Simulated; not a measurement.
# CdBr2 (R-3m): how far a G0W0 gap depends on its settings

Aim: test how the G0W0 gap of CdBr2, CdCl2 type moves with the number of bands, the screening cutoff and the other choices.

The runs shown are made with an electronic-structure code. G0W0, plane waves. (Simulation; spin polarisation is off.)

2 further runs of the same task are left out: 2 that didn't finish.

### Step 1. The cell

The cell was relaxed beforehand with r2SCAN+rVV10.

The symmetry is R-3m (No. 166, trigonal); conventional cell a = 3.982 Å, c = 18.851 Å, 28.76 Å³ an atom. Cd has 6 Br at 2.78 Å; Br has 3 Cd at 2.78 Å.

Coordinates:

```xyz
3
Lattice="1.9908 1.1494 6.2837 -1.9908 1.1494 6.2837 0.0000 -2.2987 6.2837" Properties=species:S:1:pos:R:3 pbc="T T T"
Cd    0.0000    0.0000    0.0000
Br    0.0000    0.0000    4.7179
Br    0.0000    0.0000   14.1332
```

### Step 2. From LDA, 60 empty bands, 80 eV

File input.yaml:

```yaml
crystal:
  lattice:
    - [1.9907620625, 1.1493670127, 6.2836891484]
    - [-1.9907620625, 1.1493670127, 6.2836891484]
    - [0.0, -2.2987340254, 6.2836891484]
  atoms:
    - { symbol: Cd, position: [0.0, 0.0, 0.0] }
    - { symbol: Br, position: [0.2502722515, 0.2502722515, 0.2502722515] }
    - { symbol: Br, position: [0.7497277485, 0.7497277485, 0.7497277485] }
kpoints:
  mp_grid: { grid: [4, 4, 4] }
hamiltonian:
  xc: lda
scf:
  occupations: { method: fixed }
gw:
  n_empty_bands: 60
  ecut_chi: 80
  qp_bands: [v1, c1]
  qp_kpoints: band_edges
  screening: { model: contour_deformation }
```

Launch:

```bash
$ dft run input.yaml --threads 4 --pin off --max-ram 3686MiB --backend cpu --events-out ev --progress --plain --runs-dir out
```

Standard output:

```text
Warning: RAYON_NUM_THREADS=4 ignored (pool sized by the plan → 4); use --threads N
Engine: dft, x86_64-unknown-linux-gnu
Pseudopotentials: kind: paw
Pseudopotential: Cd, paw, valence charge 20, recommended cutoff 420 eV (normal), Cd.paw
Pseudopotential: Br, paw, valence charge 7, recommended cutoff 420 eV (normal), Br.paw
Functional definition: SPW92
  exchange = slater_x
  correlation = pw_c
Crystal: 3 atoms, lattice volume = 86.267 Å³
Basis set: ecut = 420 eV, 1701 PW (Γ)
Bands: 21, of which v1, the nominal top of the filled ones, is band 17 counted from 1 (16 counted from 0)
Symmetry: 12 space group operations
Space group: R-3m (ITA 166), of the structure as read, at distance tolerance 4.4e-5 Å
k-points: 13 of 64
Non-local potential: Cd, projectors of the file, l = 0: 3, l = 1: 2, l = 2: 2, l = 3: 1
Non-local potential: Br, projectors of the file, l = 0: 2, l = 1: 2, l = 2: 2
PAW form: soft (Blöchl's): semilocal exchange-correlation on the pseudo side does not see the compensation charge
PAW frozen core: Cd, regenerated for the run's functional, and the local potential with it (the file was generated under x = pbe(κ = 0.804, μ = 0.2195149727645171), c = pbe(β = 0.06672455060314922))
PAW frozen core: Br, regenerated for the run's functional, and the local potential with it (the file was generated under x = pbe(κ = 0.804, μ = 0.2195149727645171), c = pbe(β = 0.06672455060314922))
PAW one-centre angular grid: Cd, 590 points (default); XC on 64 Gauss nodes
PAW one-centre angular grid: Br, 110 points (default); XC on 64 Gauss nodes
Initial density: superposition of atomic densities (neutral atoms: chi_scale 0, normalization atom), corrected by the library's trained network
Initial wavefunctions: pseudopotential atomic-orbital guess
Functional: x = slater, c = lda
SCF iter   1: F=—  HF=-13508.028408 eV  |F-HF|=—  |Δ(HF+E_count)|=         —  Δρ=6.44e-3  dr2=2.49e-2  ethr=1.77e-3  ⟨swp⟩=5.3  Hψ=1117  notcnv=0  defer=25
preconditioner: auto → Resta (q_TF=auto, 2.336 Å⁻¹)  ε∞=4.0  [insulator: Δε(μ)=2.496 eV  Ē_g=11.853 eV  n_scr=22 (ndim 8)  ℏωp=20.4 eV  f_vac=0.087  ε∞_Penn≈4.0]
SCF iter   2: F=—  HF=-13508.022124 eV  |F-HF|=—  |Δ(HF+E_count)|=   6.28e-3  Δρ=2.67e-3  dr2=4.61e-3  ethr=7.33e-5  ⟨swp⟩=2.0  Hψ=545  notcnv=0  defer=26
SCF iter   3: F=—  HF=-13508.021096 eV  |F-HF|=—  |Δ(HF+E_count)|=   1.03e-3  Δρ=8.91e-4  dr2=4.66e-4  ethr=1.36e-5  ⟨swp⟩=2.0  Hψ=305  notcnv=0  defer=26
SCF iter   4: F=—  HF=-13508.021036 eV  |F-HF|=—  |Δ(HF+E_count)|=   5.96e-5  Δρ=1.46e-4  dr2=2.00e-5  ethr=1.37e-6  ⟨swp⟩=2.8  Hψ=495  notcnv=0  defer=25
SCF iter   5: F=—  HF=-13508.021040 eV  |F-HF|=—  |Δ(HF+E_count)|=   3.58e-6  Δρ=3.55e-5  dr2=1.24e-6  ethr=5.87e-8  ⟨swp⟩=2.0  Hψ=416  notcnv=0  defer=15
SCF iter   6: F=—  HF=-13508.021040 eV  |F-HF|=—  |Δ(HF+E_count)|=   1.13e-7  Δρ=1.47e-5  dr2=2.53e-7  ethr=3.66e-9  ⟨swp⟩=2.4  Hψ=494  notcnv=0  defer=15
SCF iter   7: F=-13508.021040 eV  HF=-13508.021040 eV  |F-HF|=1.64e-9  |Δ(HF+E_count)|=   4.51e-8  Δρ=2.22e-6  dr2=9.80e-9  ethr=2.94e-10  ⟨swp⟩=6.1  Hψ=999  notcnv=0
SCF 1 converged in 7 iterations: F = -13508.021040 eV  dr2 = 9.80e-9
NSCF: frozen V_eff on 13 k-points
G₀W₀ screening: q 1/13
G₀W₀ screening: q 2/13 (q-point 5)
G₀W₀ screening: q 3/13 (q-point 2)
G₀W₀ screening: q 4/13
G₀W₀ screening: q 5/13 (q-point 6)
G₀W₀ screening: q 6/13 (q-point 9)
G₀W₀ screening: q 7/13 (q-point 10)
G₀W₀ screening: q 8/13 (q-point 11)
G₀W₀ screening: q 9/13 (q-point 12)
G₀W₀ screening: q 10/13 (q-point 3)
G₀W₀ screening: q 11/13 (q-point 7)
G₀W₀ screening: q 12/13 (q-point 8)
G₀W₀ screening: q 13/13
G₀W₀ self-energy: k 1/13
G₀W₀ self-energy: k 2/13
G₀W₀ self-energy: k 3/13
G₀W₀ self-energy: k 4/13
G₀W₀ self-energy: k 5/13
G₀W₀ self-energy: k 6/13
G₀W₀ self-energy: k 7/13
G₀W₀ self-energy: k 8/13
G₀W₀ self-energy: k 9/13
G₀W₀ self-energy: k 10/13
G₀W₀ self-energy: k 11/13
G₀W₀ self-energy: k 12/13
G₀W₀ self-energy: k 13/13
NSCF: frozen V_eff on 1 k-points
NSCF: frozen V_eff on 1 k-points
NSCF: frozen V_eff on 1 k-points
SCF converged after 7 iterations
Free energy (F): -13508.021040 eV
Harris-Foulkes:  -13508.021040 eV  (|F-HF|=1.64e-9)
Internal energy: -13508.021040 eV  (E = F + TS)
E sigma→0 (E₀):  -13508.021040 eV
Fermi energy:    3.979730 eV
--- Per-component energies (eV) ---
  E_band       = -575.550285
  E_kinetic    = 771.641975
  E_local      = -5183.868474  (includes V_loc(G=0)·N_el)
  E_nonlocal   = 185.872051
  E_hartree    = 2324.143998
  E_xc         = -696.535264
  E_vxc        = -429.299808  (∫ρ·V_xc dr)
  E_paw        = -8270.444653  (= ΣΔE_a)
  E_vpaw       = -568.186349  (= ΣTr[D̂ρ^β])
  E_aug_tail   = 0.000010  (compensation charges beyond the density's cutoff)
  E_ewald      = -2640.010276
  E_core_change = 1.179591  (= ΣΔE_core)
  E_smearing   = -0.000000  (= −TS)
  E_closure    = 0.000000  (closes the sum)
  Σ components = -13508.021040   (vs F -13508.021040, Δ=0.00e0)
--- Band table (eV; the first three rows and the last of 13) ---
  k-point 0: bands = ["-96.5472", "-57.7025", "-57.7025", "-57.7005", "-9.9186", "-9.2995", "-3.0126", "-3.0126", "-2.8832", "-2.7026", "-2.7026", "0.4530", "3.5370", "3.5370", "3.8077", "3.8384", "3.8384", "6.5066", "9.0622", "11.7896", "11.7896"]
  k-point 1: bands = ["-96.5472", "-57.7029", "-57.7026", "-57.7004", "-9.6820", "-9.2867", "-2.9547", "-2.9108", "-2.7567", "-2.7363", "-2.6828", "0.6163", "2.0486", "2.5297", "3.0617", "3.7018", "3.7244", "7.9845", "10.0684", "11.3277", "12.5389"]
  k-point 2: bands = ["-96.5472", "-57.7033", "-57.7027", "-57.7004", "-9.3843", "-9.3103", "-2.9449", "-2.8932", "-2.7464", "-2.6032", "-2.5730", "0.4398", "1.1846", "2.2968", "2.6302", "3.1715", "3.6174", "7.8707", "10.1950", "11.9088", "12.5278"]
  k-point 12: bands = ["-96.5472", "-57.7025", "-57.7025", "-57.7005", "-9.7602", "-9.4891", "-3.0106", "-3.0106", "-2.8508", "-2.7024", "-2.7024", "1.0526", "2.4742", "3.4005", "3.4005", "3.9693", "3.9693", "7.8698", "9.0624", "12.0368", "12.0368"]
--- G₀W₀: contour deformation, 6 samples at zero and on the imaginary axis and 1 off it, 64 q-points, 60 empty bands' worth ---
  eigenvalues of the whole cell's RPA ε∞ on this k-mesh (on a slab, of 1 + 4πα/V) = 3.6648, 4.6824, 4.6824; static W/v taken at q = 0 is 0.215346
  bands read: the sum over 77 bands ends inside a degenerate multiplet in 2 slots, whose members it reads at an even weight; the widest, k=7: bands 77 to 78 (counted from 1) at 1/2 each
  gw.qp_kpoints: band_edges: 13 of 13 stored k-points solved, in 1 pass; an edge of the gap read off the rows below is read off those points alone
    ik  band        ε_KS         Σx   Σc(E_QP)       V_xc       Z   E_QP_lin       E_QP  E_QP is
     0    17      3.8384   -21.3933     2.9233   -18.0695  0.7691     3.4352     3.4379  root
     0    18      6.5066    -9.3952    -3.1381   -13.7805  0.8162     7.7692     7.7537  root
     1    17      3.7244   -20.9398     2.9106   -17.6100  0.7678     3.3022     3.3052  root
     1    18      7.9845   -11.0763    -3.3711   -15.9084  0.7996     9.4749     9.4455  root
     2    17      3.6174   -21.0039     2.9560   -17.6063  0.7667     3.1723     3.1758  root
     2    18      7.8707   -10.2773    -3.4672   -15.1981  0.8018     9.3539     9.3242  root
     3    17      3.9268   -20.8171     2.8525   -17.5622  0.7688     3.5218     3.5244  root
     3    18      7.9083   -10.7956    -3.3727   -15.6130  0.8011     9.3810     9.3529  root
     4    17      3.6802   -20.7257     2.9257   -17.3581  0.7667     3.2349     3.2383  root
     4    18      8.1458   -10.7650    -3.4755   -15.7390  0.7979     9.6775     9.6443  root
     5    17      3.9076   -21.0913     2.8877   -17.7916  0.7694     3.4927     3.4956  root
     5    18      8.3189   -11.0669    -3.5040   -16.0925  0.7953     9.8766     9.8405  root
     6    17      3.9797   -21.2829     2.9001   -17.9742  0.7699     3.5684     3.5711  root
     6    18      7.1734    -8.9828    -3.3107   -13.6089  0.8113     8.5088     8.4888  root
     7    17      3.9140   -21.4188     2.8948   -18.1356  0.7700     3.5231     3.5256  root
     7    18      7.2024   -10.5065    -3.1180   -14.9226  0.8085     8.5196     8.5004  root
     8    17      3.8234   -21.1377     2.8912   -17.8423  0.7692     3.4165     3.4192  root
     8    18      8.0185   -10.8667    -3.4254   -15.7669  0.7996     9.5240     9.4934  root
     9    17      3.7743   -21.1744     2.9153   -17.8415  0.7687     3.3539     3.3568  root
     9    18      7.5100    -9.5739    -3.3682   -14.3146  0.8071     8.9061     8.8823  root
    10    17      3.9492   -21.2265     2.8570   -17.9840  0.7705     3.5613     3.5637  root
    10    18      7.9616   -10.6224    -3.4314   -15.5173  0.8007     9.4548     9.4251  root
    11    17      3.5826   -20.7444     2.9399   -17.3591  0.7659     3.1336     3.1372  root
    11    18      7.9583   -10.3940    -3.4580   -15.3275  0.8007     9.4640     9.4338  root
    12    17      3.9693   -21.4861     2.8805   -18.2245  0.7707     3.5859     3.5882  root
    12    18      7.8698   -11.2210    -3.3056   -15.9395  0.8005     9.3106     9.2827  root
```

Wall time 17 s (4 threads of AMD EPYC 7R13 (Zen 3), shared host); peak memory 0.5 GiB.

With 60 empty bands and 80 eV for the screening, the 4×4×4 mesh shows 2.53 eV for LDA and 4.17 eV for the quasiparticles (+1.64 eV). The renormalisation factors Z of the two edge bands lie between 0.77 and 0.82.

### Step 3. From LDA, 60 empty bands, 80 eV

Edit input.yaml of step 2 so:

```diff
@@ -20,2 +20,2 @@
   qp_kpoints: band_edges
-  screening: { model: contour_deformation }
+  screening: { model: godby_needs }
```

Launch:

```bash
$ dft run input.yaml --threads 4 --pin off --max-ram 3686MiB --backend cpu --events-out ev --progress --plain --runs-dir out
```

Standard output:

```text
Warning: RAYON_NUM_THREADS=4 ignored (pool sized by the plan → 4); use --threads N
[... 7 set-up lines as earlier in the session ...]
Crystal: 3 atoms, lattice volume = 86.267 Å³
Basis set: ecut = 420 eV, 1701 PW (Γ)
Bands: 21, of which v1, the nominal top of the filled ones, is band 17 counted from 1 (16 counted from 0)
[... 2 set-up lines as earlier in the session ...]
k-points: 13 of 64
[... 10 set-up lines as earlier in the session ...]
SCF iter   1: F=—  HF=-13508.028408 eV  |F-HF|=—  |Δ(HF+E_count)|=         —  Δρ=6.44e-3  dr2=2.49e-2  ethr=1.77e-3  ⟨swp⟩=5.3  Hψ=1117  notcnv=0  defer=25
preconditioner: auto → Resta (q_TF=auto, 2.336 Å⁻¹)  ε∞=4.0  [insulator: Δε(μ)=2.496 eV  Ē_g=11.853 eV  n_scr=22 (ndim 8)  ℏωp=20.4 eV  f_vac=0.087  ε∞_Penn≈4.0]
SCF iter   2: F=—  HF=-13508.022124 eV  |F-HF|=—  |Δ(HF+E_count)|=   6.28e-3  Δρ=2.67e-3  dr2=4.61e-3  ethr=7.33e-5  ⟨swp⟩=2.0  Hψ=545  notcnv=0  defer=26
SCF iter   3: F=—  HF=-13508.021096 eV  |F-HF|=—  |Δ(HF+E_count)|=   1.03e-3  Δρ=8.91e-4  dr2=4.66e-4  ethr=1.36e-5  ⟨swp⟩=2.0  Hψ=305  notcnv=0  defer=26
SCF iter   4: F=—  HF=-13508.021036 eV  |F-HF|=—  |Δ(HF+E_count)|=   5.96e-5  Δρ=1.46e-4  dr2=2.00e-5  ethr=1.37e-6  ⟨swp⟩=2.8  Hψ=495  notcnv=0  defer=25
SCF iter   5: F=—  HF=-13508.021040 eV  |F-HF|=—  |Δ(HF+E_count)|=   3.58e-6  Δρ=3.55e-5  dr2=1.24e-6  ethr=5.87e-8  ⟨swp⟩=2.0  Hψ=416  notcnv=0  defer=15
SCF iter   6: F=—  HF=-13508.021040 eV  |F-HF|=—  |Δ(HF+E_count)|=   1.13e-7  Δρ=1.47e-5  dr2=2.53e-7  ethr=3.66e-9  ⟨swp⟩=2.4  Hψ=494  notcnv=0  defer=15
SCF iter   7: F=-13508.021040 eV  HF=-13508.021040 eV  |F-HF|=1.64e-9  |Δ(HF+E_count)|=   4.51e-8  Δρ=2.22e-6  dr2=9.80e-9  ethr=2.94e-10  ⟨swp⟩=6.1  Hψ=999  notcnv=0
SCF 1 converged in 7 iterations: F = -13508.021040 eV  dr2 = 9.80e-9
NSCF: frozen V_eff on 13 k-points
G₀W₀ screening: q 1/13
G₀W₀ screening: q 2/13 (q-point 5)
G₀W₀ screening: q 3/13 (q-point 2)
G₀W₀ screening: q 4/13
G₀W₀ screening: q 5/13 (q-point 6)
G₀W₀ screening: q 6/13 (q-point 9)
G₀W₀ screening: q 7/13 (q-point 10)
G₀W₀ screening: q 8/13 (q-point 11)
G₀W₀ screening: q 9/13 (q-point 12)
G₀W₀ screening: q 10/13 (q-point 3)
G₀W₀ screening: q 11/13 (q-point 7)
G₀W₀ screening: q 12/13 (q-point 8)
G₀W₀ screening: q 13/13
G₀W₀ self-energy: k 1/13
G₀W₀ self-energy: k 2/13
G₀W₀ self-energy: k 3/13
G₀W₀ self-energy: k 4/13
G₀W₀ self-energy: k 5/13
G₀W₀ self-energy: k 6/13
G₀W₀ self-energy: k 7/13
G₀W₀ self-energy: k 8/13
G₀W₀ self-energy: k 9/13
G₀W₀ self-energy: k 10/13
G₀W₀ self-energy: k 11/13
G₀W₀ self-energy: k 12/13
G₀W₀ self-energy: k 13/13
NSCF: frozen V_eff on 1 k-points
NSCF: frozen V_eff on 1 k-points
NSCF: frozen V_eff on 1 k-points
SCF converged after 7 iterations
Free energy (F): -13508.021040 eV
Harris-Foulkes:  -13508.021040 eV  (|F-HF|=1.64e-9)
Internal energy: -13508.021040 eV  (E = F + TS)
E sigma→0 (E₀):  -13508.021040 eV
Fermi energy:    3.979730 eV
--- Per-component energies (eV) ---
  E_band       = -575.550285
  E_kinetic    = 771.641975
  E_local      = -5183.868474  (includes V_loc(G=0)·N_el)
  E_nonlocal   = 185.872051
  E_hartree    = 2324.143998
  E_xc         = -696.535264
  E_vxc        = -429.299808  (∫ρ·V_xc dr)
  E_paw        = -8270.444653  (= ΣΔE_a)
  E_vpaw       = -568.186349  (= ΣTr[D̂ρ^β])
  E_aug_tail   = 0.000010  (compensation charges beyond the density's cutoff)
  E_ewald      = -2640.010276
  E_core_change = 1.179591  (= ΣΔE_core)
  E_smearing   = -0.000000  (= −TS)
  E_closure    = 0.000000  (closes the sum)
  Σ components = -13508.021040   (vs F -13508.021040, Δ=0.00e0)
--- Band table (eV; the first three rows and the last of 13) ---
  k-point 0: bands = ["-96.5472", "-57.7025", "-57.7025", "-57.7005", "-9.9186", "-9.2995", "-3.0126", "-3.0126", "-2.8832", "-2.7026", "-2.7026", "0.4530", "3.5370", "3.5370", "3.8077", "3.8384", "3.8384", "6.5066", "9.0622", "11.7896", "11.7896"]
  k-point 1: bands = ["-96.5472", "-57.7029", "-57.7026", "-57.7004", "-9.6820", "-9.2867", "-2.9547", "-2.9108", "-2.7567", "-2.7363", "-2.6828", "0.6163", "2.0486", "2.5297", "3.0617", "3.7018", "3.7244", "7.9845", "10.0684", "11.3277", "12.5389"]
  k-point 2: bands = ["-96.5472", "-57.7033", "-57.7027", "-57.7004", "-9.3843", "-9.3103", "-2.9449", "-2.8932", "-2.7464", "-2.6032", "-2.5730", "0.4398", "1.1846", "2.2968", "2.6302", "3.1715", "3.6174", "7.8707", "10.1950", "11.9088", "12.5278"]
  k-point 12: bands = ["-96.5472", "-57.7025", "-57.7025", "-57.7005", "-9.7602", "-9.4891", "-3.0106", "-3.0106", "-2.8508", "-2.7024", "-2.7024", "1.0526", "2.4742", "3.4005", "3.4005", "3.9693", "3.9693", "7.8698", "9.0624", "12.0368", "12.0368"]
--- G₀W₀: ω_p = 23.3117 eV, 64 q-points, 60 empty bands' worth ---
  eigenvalues of the whole cell's RPA ε∞ on this k-mesh (on a slab, of 1 + 4πα/V) = 3.6648, 4.6824, 4.6824; static W/v taken at q = 0 is 0.215346
  GN-PPA: 371832/1276753 pairs with Re ω̃² < 0 across q-mesh
  bands read: the sum over 77 bands ends inside a degenerate multiplet in 2 slots, whose members it reads at an even weight; the widest, k=7: bands 77 to 78 (counted from 1) at 1/2 each
  gw.qp_kpoints: band_edges: 13 of 13 stored k-points solved, in 1 pass; an edge of the gap read off the rows below is read off those points alone
    ik  band        ε_KS         Σx   Σc(E_QP)       V_xc       Z   E_QP_lin       E_QP  E_QP is
     0    17      3.8384   -21.3933     2.9215   -18.0695  0.7975     3.4349     3.4361  root
     0    18      6.5066    -9.3952    -3.1023   -13.7805  0.8306     7.7974     7.7896  root
     1    17      3.7244   -20.9398     2.9048   -17.6100  0.7971     3.2982     3.2995  root
     1    18      7.9845   -11.0763    -3.2923   -15.9084  0.8195     9.5367     9.5243  root
     2    17      3.6174   -21.0039     2.9458   -17.6063  0.7972     3.1641     3.1656  root
     2    18      7.8707   -10.2773    -3.3956   -15.1981  0.8218     9.4081     9.3958  root
     3    17      3.9268   -20.8171     2.8517   -17.5622  0.7972     3.5225     3.5236  root
     3    18      7.9083   -10.7956    -3.2987   -15.6130  0.8205     9.4390     9.4269  root
     4    17      3.6802   -20.7257     2.9152   -17.3581  0.7972     3.2264     3.2278  root
     4    18      8.1458   -10.7650    -3.3907   -15.7390  0.8192     9.7423     9.7291  root
     5    17      3.9076   -21.0913     2.8859   -17.7916  0.7977     3.4925     3.4937  root
     5    18      8.3189   -11.0669    -3.4104   -16.0925  0.8177     9.9481     9.9342  root
     6    17      3.9797   -21.2829     2.9004   -17.9742  0.7978     3.5703     3.5714  root
     6    18      7.1734    -8.9828    -3.2688   -13.6089  0.8285     8.5393     8.5307  root
     7    17      3.9140   -21.4188     2.8951   -18.1356  0.7979     3.5248     3.5259  root
     7    18      7.2024   -10.5065    -3.0655   -14.9226  0.8249     8.5618     8.5529  root
     8    17      3.8234   -21.1377     2.8885   -17.8423  0.7976     3.4154     3.4165  root
     8    18      8.0185   -10.8667    -3.3465   -15.7669  0.8198     9.5853     9.5722  root
     9    17      3.7743   -21.1744     2.9108   -17.8415  0.7974     3.3511     3.3523  root
     9    18      7.5100    -9.5739    -3.3143   -14.3146  0.8254     8.9465     8.9363  root
    10    17      3.9492   -21.2265     2.8586   -17.9840  0.7979     3.5643     3.5653  root
    10    18      7.9616   -10.6224    -3.3559   -15.5173  0.8206     9.5132     9.5005  root
    11    17      3.5826   -20.7444     2.9274   -17.3591  0.7970     3.1231     3.1247  root
    11    18      7.9583   -10.3940    -3.3826   -15.3275  0.8210     9.5217     9.5092  root
    12    17      3.9693   -21.4861     2.8823   -18.2245  0.7983     3.5890     3.5900  root
    12    18      7.8698   -11.2210    -3.2285   -15.9395  0.8197     9.3714     9.3598  root
```

Wall time 20 s (4 threads of AMD EPYC 7R13 (Zen 3), shared host); peak memory 0.52 GiB.

With 60 empty bands and 80 eV for the screening, the 4×4×4 mesh shows 2.53 eV for LDA and 4.20 eV for the quasiparticles (+1.67 eV). The renormalisation factors Z of the two edge bands lie between 0.80 and 0.83.

(Continued in part 2 of 2.)
